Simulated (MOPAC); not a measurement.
# CdClF (SMILES [F][Cd][Cl]) at PM3

What is the vertical ionisation energy of CdClF at PM3? 

The calculation is run with MOPAC 23.2.5.

3 further runs of the same task are left out: 3 set aside as unsound or not needed.

## (1) The structure to begin with

The species is CdClF (3 atoms), meant as a singlet with charge 0. As SMILES, `[F][Cd][Cl]`. The shape was relaxed beforehand at PM3.

Bond lengths: F1–Cd2 1.971 Å, Cd2–Cl3 2.218 Å. Angles: F1–Cd2–Cl3 180.0°.

## (2) The harmonic vibrations at PM3

The input, run.mop:

```
PM3 FORCE SINGLET THERMO AUX(PRECISION=9) THREADS=1
CdClF charge 0

F     -0.488086 1     1.978270 1    -0.067307 1
Cd    -0.028703 1     0.062080 1    -0.012821 1
Cl     0.488286 1    -2.094403 1     0.048537 1
```

On the command line:

```bash
$ mopac run.mop
```

run.out:

```text
MOPAC v23.2.5
PM3 CALCULATION RESULTS
[...]
           Empirical Formula: F Cd Cl  =     3 atoms
      MOLECULAR POINT GROUP   :   C*v
[...]
 DIPOLE           X         Y         Z       TOTAL
 POINT-CHG.    -1.429    -0.000     0.000     1.429
 HYBRID         0.281    -0.000    -0.000     0.281
 SUM           -1.149    -0.000    -0.000     1.149
          GRADIENT NORM =   0.01296
[...]
          ZERO POINT ENERGY       1.375 KCAL/MOL
[...]
 FREQUENCY            81.38         F 1 -- Cd2         +71.0% ( 79.2%)      0.0%
[...]
 FREQUENCY           328.91         Cd2 -- Cl3         +88.5% ( 97.6%)    100.0%
[...]
 FREQUENCY           470.43         F 1 -- Cd2         +88.8% ( 96.8%)    100.0%
[...]
   TEMP. (K)   PARTITION FUNCTION   H.O.F.    ENTHALPY  HEAT CAPACITY ENTROPY
                                   KCAL/MOL   CAL/MOLE    CAL/K/MOL  CAL/K/MOL
 298.00  VIB.     0.1328D+02                  1363.1469     6.8562     9.7131
         ROT.     0.2926D+04                   592.1869     1.9872    17.8477
         INT.     0.3884D+05                  1955.3338     8.8434    27.5608
         TRA.     0.2084D+28                  1480.4672     4.9680    41.2419
         TOT.                      -32.650    3435.8010    13.8114    68.8028
 200.00  VIB.     0.5817D+01                   729.3773     5.9611     7.1460
         ROT.     0.1964D+04                   397.4409     1.9872    17.0553
[...]
           FORCE CONSTANT IN CARTESIAN COORDINATES (Millidynes/A)
    ATOM   CHEMICAL       X               Y               Z
   NUMBER   SYMBOL  FORCE CONSTANT  FORCE CONSTANT  FORCE CONSTANT
      1       F        2.014092        0.036957        0.036957
      2      Cd        3.965883        0.130432        0.130432
      3      Cl        1.873100        0.029324        0.029324
[...]
 * JOB ENDED NORMALLY *
[...]
```

It took 0.06 s on 1 thread of Arm Neoverse N1, shared host.

## (3) The doublet cation: the energy at PM3

The input, cdclf.mop:

```
PM3 1SCF DISP CHARGE=1 UHF DOUBLET AUX(PRECISION=9) THREADS=1
CdClF

F     -0.488086 +1     1.978270 +1    -0.067307 +1
Cd    -0.028703 +1     0.062080 +1    -0.012821 +1
Cl     0.488286 +1    -2.094403 +1     0.048537 +1
```

On the command line:

```bash
$ mopac cdclf.mop
```

cdclf.out:

```text
MOPAC v23.2.5
PM3 CALCULATION RESULTS
[...]
           Empirical Formula: F Cd Cl  =     3 atoms
      MOLECULAR POINT GROUP   :   C*v
[...]
     SCF FIELD WAS ACHIEVED
[...]
                              SUM =        222.36953 KCAL/MOL = FINAL HEAT OF FORMATION
          TOTAL ENERGY            =       -768.75443 EV
          ELECTRONIC ENERGY       =      -1099.77027 EV
          CORE-CORE REPULSION     =        331.01584 EV
          COSMO AREA              =         93.21 SQUARE ANGSTROMS
          COSMO VOLUME            =         71.74 CUBIC ANGSTROMS
          IONIZATION POTENTIAL    =         17.337258 EV
          ALPHA SOMO LUMO (EV)    =        -17.337 -6.077
          BETA  SOMO LUMO (EV)    =        -17.338-10.900
          NO. OF ALPHA ELECTRONS  =          8
          NO. OF BETA  ELECTRONS  =          7
          MOLECULAR WEIGHT        =        166.8614         POINT GROUP:  C*v
[...]
                             CARTESIAN COORDINATES
   1    F       -0.488086000     1.978270000    -0.067307000
   2   Cd       -0.028703000     0.062080000    -0.012821000
   3   Cl        0.488286000    -2.094403000     0.048537000
           Empirical Formula: F Cd Cl  =     3 atoms
      MOLECULAR POINT GROUP   :   C*v
[...]
              NET ATOMIC CHARGES AND DIPOLE CONTRIBUTIONS
  ATOM NO.   TYPE          CHARGE      No. of ELECS.   s-Pop       p-Pop
    1          F          -0.534304        7.5343     1.79020     5.74411
    2         Cd           1.313198        0.6868     0.60206     0.08475
    3         Cl           0.221106        6.7789     1.97258     4.80631
 DIPOLE           X         Y         Z       TOTAL
 POINT-CHG.     1.452    -6.055     0.172     6.229
 HYBRID         0.121    -0.504     0.014     0.518
 SUM            1.572    -6.559     0.186     6.747
[...]
                    (S**2)  =    0.750070
[...]
 * JOB ENDED NORMALLY *
[...]
```

Run time: 0.04 s. Hardware: 1 thread of Arm Neoverse N1, shared host.

## (4) What came out

At PM3:

```
                                          quantity           value
                     run 2, PM3: heat of formation  -32.7 kcal/mol
                      doublet cation: total energy    -28.25120 Eh
        doublet cation: HOMO energy (over α and β)       -17.34 eV
                 doublet cation: heat of formation  222.4 kcal/mol
                              doublet cation: ⟨S²⟩           0.750
vertical ionisation energy (to the doublet cation)       11.059 eV
```

What this shows: Removing an electron at fixed nuclei costs 11.06 eV (1067 kJ/mol).
